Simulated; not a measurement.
# C: from a guess to a relaxed structure, part 4 of 4

Where does this trial cell of C go when cell and atoms are let free?

DFT PBE, scalar-relativistic, plane waves, PAW.

### Step 5. Changed: ecutrho_ratio 8

input.yaml reads:

```yaml
crystal:
  lattice:
    - [4.6640305471, 0.0, 0.0]
    - [0.0, 4.6640305471, 0.0]
    - [0.0, 0.0, 2.5244371224]
  atoms:
    - { symbol: C, position: [0.1034635064, 0.330986828, 0.2204141973] }
    - { symbol: C, position: [0.8965364936, 0.669013172, 0.7204141973] }
    - { symbol: C, position: [0.669013172, 0.1034635064, 0.9704141973] }
    - { symbol: C, position: [0.330986828, 0.8965364936, 0.4704141973] }
    - { symbol: C, position: [0.330986828, 0.1034635064, 0.0295858027] }
    - { symbol: C, position: [0.669013172, 0.8965364936, 0.5295858027] }
    - { symbol: C, position: [0.8965364936, 0.330986828, 0.7795858027] }
    - { symbol: C, position: [0.1034635064, 0.669013172, 0.2795858027] }
basis:
  ecutwfc: 420
  ecutrho_ratio: 8
kpoints:
  mp_grid: { grid: [6, 6, 10] }
hamiltonian:
  xc: pbe
scf:
  occupations: { method: gaussian, width: 0.02 }
output:
  forces: true
  eigenvalues: true
  stress: true
relax:
  adjacent_minimum: "off"
  f_tol: 0.01
  max_steps: 80
  cell: { stress_tol: 0.05 }
```

On the command line:

```
$ dft run input.yaml --threads 1 --pin off --max-ram 2560MiB --backend cpu --events-out ev --progress --plain --runs-dir out
```

Output:

```text
Warning: RAYON_NUM_THREADS=1 ignored (pool sized by the plan → 1); use --threads N
Engine: dft, aarch64-unknown-linux-gnu
Pseudopotentials: kind: paw
Pseudopotential: C, paw, valence charge 4, recommended cutoff 420 eV (normal), C.paw
Functional definition: PBE
  parameter kappa = 0.804
  parameter beta = 0.06672455060314922
  exchange = pbe_x(kappa = kappa, mu = beta*pi^2/3)
  correlation = pbe_c(beta = beta)
Crystal: 8 atoms, lattice volume = 54.915 Å³
Basis set: ecut = 420 eV, 1065 PW (Γ), exchange–correlation on 90×90×48 points (8 copies of the dense FFT grid, shifted against one another)
Bands: 24, of which v1, the nominal top of the filled ones, is band 16 counted from 1 (15 counted from 0)
Symmetry: 8 space group operations
Space group: P4322 (ITA 95), of the structure as read, at distance tolerance 3.8e-5 Å
k-points: 60 of 360 (time reversal used)
Non-local potential: C, projectors of the file, l = 0: 2, l = 1: 2, l = 2: 1
PAW form: soft (Blöchl's): semilocal exchange-correlation on the pseudo side does not see the compensation charge
PAW one-centre angular grid: C, 110 points (default); XC on 64 Gauss nodes
Initial density: superposition of atomic densities (neutral atoms: chi_scale 0, normalization atom), corrected by the library's trained network
Initial wavefunctions: pseudopotential atomic-orbital guess
Functional: x = pbe(κ = 0.804, μ = 0.2195149727645171), c = pbe(β = 0.06672455060314922)
SCF iter   1: F=—  HF=-1998.263159 eV  |F-HF|=—  |Δ(HF+E_count)|=         —  Δρ=9.72e-3  dr2=4.15e-2  ethr=1.77e-3  ⟨swp⟩=6.2  Hψ=6764  notcnv=0  defer=2
preconditioner: auto → none  [insulator: Δε(μ)=1.793 eV  Ē_g=14.761 eV  σ=0.020 eV  W_gap=1.00  n_scr=10 (ndim 8)  ℏωp=28.3 eV  f_vac=0.030  D(μ)=0.00/eV (n_scr^D=0)  ε∞_Penn≈4.7]
SCF iter   2: F=—  HF=-1998.251663 eV  |F-HF|=—  |Δ(HF+E_count)|=   1.15e-2  Δρ=3.59e-3  dr2=3.22e-3  ethr=1.30e-4  ⟨swp⟩=3.0  Hψ=2998  notcnv=0  defer=177
SCF iter   3: F=—  HF=-1998.252344 eV  |F-HF|=—  |Δ(HF+E_count)|=   6.80e-4  Δρ=9.50e-4  dr2=1.48e-4  ethr=1.01e-5  ⟨swp⟩=2.5  Hψ=2403  notcnv=0  defer=177
SCF iter   4: F=—  HF=-1998.252532 eV  |F-HF|=—  |Δ(HF+E_count)|=   1.88e-4  Δρ=2.14e-4  dr2=1.66e-5  ethr=4.64e-7  ⟨swp⟩=2.0  Hψ=2100  notcnv=0  defer=177
SCF iter   5: F=—  HF=-1998.252527 eV  |F-HF|=—  |Δ(HF+E_count)|=   4.71e-6  Δρ=6.18e-5  dr2=9.47e-7  ethr=5.18e-8  ⟨swp⟩=2.0  Hψ=2028  notcnv=0  defer=177
SCF iter   6: F=-1998.252528 eV  HF=-1998.252528 eV  |F-HF|=4.74e-8  |Δ(HF+E_count)|=   1.22e-6  Δρ=9.14e-6  dr2=1.73e-8  ethr=3.13e-10  ⟨swp⟩=10.1  Hψ=7351  notcnv=0
SCF 1 converged in 6 iterations: F = -1998.252528 eV  dr2 = 1.73e-8
relax step   1: F+E_penalty+E_count = -1998.25252820 eV  Δ(F+E_penalty+E_count) = +0.000e0 eV  max|allowed force component| = 5.610e-3 eV/Å  Δτ_max = 0.0000 Å  P = +0.117 GPa  Ω = 54.915 Å³  (6 SCF iters, dr2 threshold 1.00e-7 eV, accepted)
Crystal: 8 atoms, lattice volume = 54.930 Å³
Initial density: handed on by an earlier stage of this run
Initial wavefunctions: those handed on with the density
iter 1 solved again at ethr=6.52e-9 eV; its pass at ethr=3.10e-3 eV (dr2=2.09e-6 eV) is discarded
SCF iter   1: F=—  HF=-1998.252476 eV  |F-HF|=—  |Δ(HF+E_count)|=         —  Δρ=6.61e-5  dr2=1.85e-6  ethr=6.52e-9  ⟨swp⟩=2.2  Hψ=7986  notcnv=0
preconditioner: auto → none  [insulator: Δε(μ)=1.753 eV  Ē_g=14.749 eV  σ=0.020 eV  W_gap=1.00  n_scr=10 (ndim 8)  ℏωp=28.3 eV  f_vac=0.034  D(μ)=0.00/eV (n_scr^D=0)  ε∞_Penn≈4.7]
SCF iter   2: F=—  HF=-1998.252463 eV  |F-HF|=—  |Δ(HF+E_count)|=   1.29e-5  Δρ=2.63e-5  dr2=2.27e-7  ethr=5.78e-9  ⟨swp⟩=2.2  Hψ=2361  notcnv=0
SCF iter   3: F=-1998.252463 eV  HF=-1998.252463 eV  |F-HF|=1.95e-9  |Δ(HF+E_count)|=   2.37e-8  Δρ=3.97e-6  dr2=3.10e-9  ethr=2.71e-10  ⟨swp⟩=5.3  Hψ=5476  notcnv=0
SCF 2 converged in 3 iterations: F = -1998.252463 eV  dr2 = 3.10e-9
relax step   2: F+E_penalty+E_count = -1998.25246291 eV  Δ(F+E_penalty+E_count) = +6.528e-5 eV  max|allowed force component| = 2.388e-3 eV/Å  Δτ_max = 0.0001 Å  P = +0.046 GPa  Ω = 54.930 Å³  energy of the carried Pulay correction = -7.580e-5 eV  (3 SCF iters, dr2 threshold 8.68e-8 eV, accepted)
Crystal: 8 atoms, lattice volume = 54.937 Å³
iter 1 solved again at ethr=1.82e-9 eV; its pass at ethr=3.10e-3 eV (dr2=5.82e-7 eV) is discarded
SCF iter   1: F=—  HF=-1998.252443 eV  |F-HF|=—  |Δ(HF+E_count)|=         —  Δρ=3.32e-5  dr2=5.55e-7  ethr=1.82e-9  ⟨swp⟩=2.0  Hψ=7910  notcnv=0
preconditioner: auto → none  [insulator: Δε(μ)=1.753 eV  Ē_g=14.748 eV  σ=0.020 eV  W_gap=1.00  n_scr=10 (ndim 8)  ℏωp=28.3 eV  f_vac=0.034  D(μ)=0.00/eV (n_scr^D=0)  ε∞_Penn≈4.7]
SCF iter   2: F=—  HF=-1998.252431 eV  |F-HF|=—  |Δ(HF+E_count)|=   1.25e-5  Δρ=1.21e-5  dr2=6.32e-8  ethr=1.73e-9  ⟨swp⟩=2.7  Hψ=2379  notcnv=0
SCF iter   3: F=-1998.252431 eV  HF=-1998.252431 eV  |F-HF|=1.60e-9  |Δ(HF+E_count)|=   8.63e-9  Δρ=2.77e-6  dr2=3.89e-9  ethr=4.68e-11  ⟨swp⟩=4.9  Hψ=4848  notcnv=0
SCF 3 converged in 3 iterations: F = -1998.252431 eV  dr2 = 3.89e-9
relax step   3: F+E_penalty+E_count = -1998.25243091 eV  Δ(F+E_penalty+E_count) = +3.200e-5 eV  max|allowed force component| = 7.863e-4 eV/Å  Δτ_max = 0.0000 Å  P = +0.006 GPa  Ω = 54.937 Å³  energy of the carried Pulay correction = -1.107e-4 eV  (3 SCF iters, dr2 threshold 1.50e-8 eV, accepted)
Initial wavefunctions: pseudopotential atomic-orbital guess (no wavefunctions were taken with the density)
iter 1 solved again at ethr=3.76e-8 eV; its pass at ethr=3.10e-3 eV (dr2=1.20e-5 eV) is discarded
SCF iter   1: F=—  HF=-1998.252564 eV  |F-HF|=—  |Δ(HF+E_count)|=         —  Δρ=4.68e-6  dr2=5.12e-9  ethr=3.76e-8  ⟨swp⟩=3.5  Hψ=11518  notcnv=0
SCF iter   2: F=—  HF=-1998.252553 eV  |F-HF|=—  |Δ(HF+E_count)|=   1.15e-5  Δρ=2.20e-6  dr2=6.51e-10  ethr=1.60e-11  ⟨swp⟩=3.1  Hψ=2841  notcnv=0
SCF iter   3: F=—  HF=-1998.252553 eV  |F-HF|=—  |Δ(HF+E_count)|=  7.35e-10  Δρ=1.06e-6  dr2=1.29e-10  ethr=2.03e-12  ⟨swp⟩=2.6  Hψ=2239  notcnv=0
SCF iter   4: F=-1998.252553 eV  HF=-1998.252553 eV  |F-HF|=1.36e-12  |Δ(HF+E_count)|=  2.51e-10  Δρ=4.04e-8  dr2=4.77e-13  ethr=1.00e-12  ⟨swp⟩=4.2  Hψ=4652  notcnv=0
SCF 4 converged in 4 iterations: F = -1998.252553 eV  dr2 = 4.77e-13
relax step   4: F+E_penalty+E_count = -1998.25255262 eV  Δ(F+E_penalty+E_count) = -1.217e-4 eV  max|allowed force component| = 7.648e-4 eV/Å  Δτ_max = 0.0000 Å  P = +0.010 GPa  Ω = 54.937 Å³  stress off target by 1.64e-2 GPa  SCF on the basis re-selected at this cell (its energy is not comparable with the rows above)  (4 SCF iters)
basis re-selected at this cell: Δ(F+E_penalty+E_count) = -1.217e-4 eV, ΔP = +0.003 GPa vs the last step (what re-selecting the basis moved, of the pressure what is left beyond the Pulay correction that the steps carried, after the strain that the cell walked since its last selection, with what the two solves' SCF thresholds leave and, on support functions, any second-order correction that the steps lacked; it is no measure of the basis error at this ecutwfc). This SCF's stress stands 1.64e-2 GPa from its target on what of the cell is left free (relax.cell.stress_tol is 5.00e-2 GPa) and its largest allowed force component is 7.65e-4 eV/Å (relax.f_tol is 1.00e-2 eV/Å): within both
SCF converged after 4 iterations
Free energy (F): -1998.252553 eV
Harris-Foulkes:  -1998.252553 eV  (|F-HF|=1.36e-12)
Internal energy: -1998.252553 eV  (E = F + TS)
E sigma→0 (E₀):  -1998.252553 eV
Fermi energy:    11.065092 eV
--- Per-component energies (eV) ---
  E_band       = 57.359940
  E_kinetic    = 723.338428
  E_local      = -833.629496  (includes V_loc(G=0)·N_el)
  E_nonlocal   = 214.170804
  E_hartree    = 240.824806
  E_xc         = -384.798469
  E_vxc        = -477.150097  (∫ρ·V_xc dr)
  E_paw        = -791.990713  (= ΣΔE_a)
  E_vpaw       = -51.019329  (= ΣTr[D̂ρ^β])
  E_aug_tail   = 0.000002  (compensation charges beyond the density's cutoff)
  E_ewald      = -1166.167915
  E_smearing   = -0.000000  (= −TS)
  E_closure    = 0.000000  (closes the sum)
  Σ components = -1998.252553   (vs F -1998.252553, Δ=0.00e0)
--- Forces (eV/Å), atoms counted from 1 ---
  atom   1  C     -0.00061280     0.00076481     0.00001348
  atom   2  C      0.00061280    -0.00076481     0.00001348
  atom   3  C     -0.00076481    -0.00061280     0.00001348
  atom   4  C      0.00076481     0.00061280     0.00001348
  atom   5  C      0.00076481    -0.00061280    -0.00001348
  atom   6  C     -0.00076481     0.00061280    -0.00001348
  atom   7  C      0.00061280     0.00076481    -0.00001348
  atom   8  C     -0.00061280    -0.00076481    -0.00001348
  max |Σ_I F_I| component: 1.39e-16 eV/Å
--- Stress (GPa, compression-positive) ---
        0.016411       0.000000       0.000000
        0.000000       0.016411       0.000000
        0.000000       0.000000      -0.004158
  P = ⅓ Tr σ = 0.0096 GPa (0.096 kbar)
--- Band table (eV; the first three rows and the last of 60) ---
  k-point 0: bands = ["-10.5266", "-7.8597", "-4.7877", "-4.7877", "-0.6524", "0.5198", "1.7919", "1.7919", "4.4961", "5.9572", "5.9572", "7.2513", "9.0415", "9.0415", "9.9442", "10.1888", "14.4391", "14.5453", "14.5453", "17.2585", "17.2585", "17.5270", "18.3189", "18.3623"]
  k-point 1: bands = ["-10.3444", "-7.6797", "-4.6848", "-4.5899", "-0.4845", "0.6371", "1.8136", "1.8984", "4.1328", "4.5571", "5.8227", "6.9163", "8.8841", "9.1607", "9.1694", "9.5535", "14.6613", "15.1442", "15.3992", "16.9274", "17.3402", "17.8913", "18.3673", "18.4689"]
  k-point 2: bands = ["-9.8004", "-7.1419", "-4.3430", "-4.0809", "-0.0053", "0.9453", "1.4375", "1.6410", "2.5927", "4.4394", "4.5916", "5.7867", "7.3716", "8.6578", "8.6731", "9.0477", "14.3120", "15.6513", "16.2506", "16.4199", "17.1326", "18.8082", "18.9463", "19.0394"]
  k-point 59: bands = ["-5.1731", "-5.1731", "-4.8108", "-4.8108", "-1.8812", "-1.8812", "1.0962", "1.0962", "3.9794", "3.9794", "5.3716", "5.3716", "5.7510", "5.7510", "7.2207", "7.2207", "13.7654", "13.7654", "14.0279", "14.0279", "17.6358", "17.6358", "20.2495", "20.2495"]
--- Relaxed structure (3 steps of the walk, 3 accepted, 1 SCFs on fresh bases) ---
  F+E_penalty+E_count = -1998.25255262 eV   max|allowed force component| = 7.648e-4 eV/Å   (the final SCF, on the basis selected at the relaxed cell)
  cell:  # Å, volume = 54.9370 Å³
    - [4.664456012821306, 4.4310573100204104e-35, -4.1207915898568276e-20]
    - [4.4310573100204104e-35, 4.664456012821306, -5.169566861690478e-35]
    - [-2.2304054739899704e-20, -2.798061968203594e-35, 2.5250104245488743]
  atoms:
    - { symbol: C, position: [0.10343663401941347, 0.3309929890371986, 0.2204049437998403] }
    - { symbol: C, position: [0.8965633659805865, 0.6690070109628012, 0.7204049437998403] }
    - { symbol: C, position: [0.6690070109628012, 0.10343663401941347, 0.9704049437998405] }
    - { symbol: C, position: [0.3309929890371986, 0.8965633659805865, 0.4704049437998403] }
    - { symbol: C, position: [0.3309929890371986, 0.10343663401941347, 0.029595056200159734] }
    - { symbol: C, position: [0.6690070109628012, 0.8965633659805865, 0.5295950562001598] }
    - { symbol: C, position: [0.8965633659805865, 0.3309929890371986, 0.7795950562001599] }
    - { symbol: C, position: [0.10343663401941347, 0.6690070109628012, 0.2795950562001598] }
```

Run time: 33 s. Hardware: 1 thread of Arm Neoverse V1, shared host; peak memory 0.38 GiB.

| run | ending | energy change | pressure (GPa) | gap (eV) | force (eV/Å) | cycles | time |
| --- | --- | --- | --- | --- | --- | --- | --- |
| step 4 | converged | 0 | 0.0 | 1.75 | 0.00 | - | 32 s |
| variant | converged | 0.0 meV/atom | 0.0 | 1.75 | 0.00 | - | 33 s |

Changing the numerical grids hardly moves the energy: 0.0 meV/atom.

### Step 6. Summary of results

This closing draws on all 4 parts. Changes of volume or cell count from the first structure of part 1.

| quantity | value |
| --- | --- |
| symmetry at the end (tolerance 0.02 Å) | space group P4_322 (No. 95) |
| conventional cell | a = 4.664 Å, b = 4.664 Å, c = 2.525 Å, α = 90.00°, β = 90.00°, γ = 90.00° |
| volume | 6.87 Å³/atom |
| energy over the standard state | +1.16 eV/atom |
| gap on the mesh | 1.75 eV |

In words: The space group P4_322 (No. 95) is kept, and the volume per atom grows by 15.0 % from the first guess. It lies above the element's standard state, so it is metastable at best. No finished test with a distortion of lower symmetry is shown, so the end may be a saddle point.
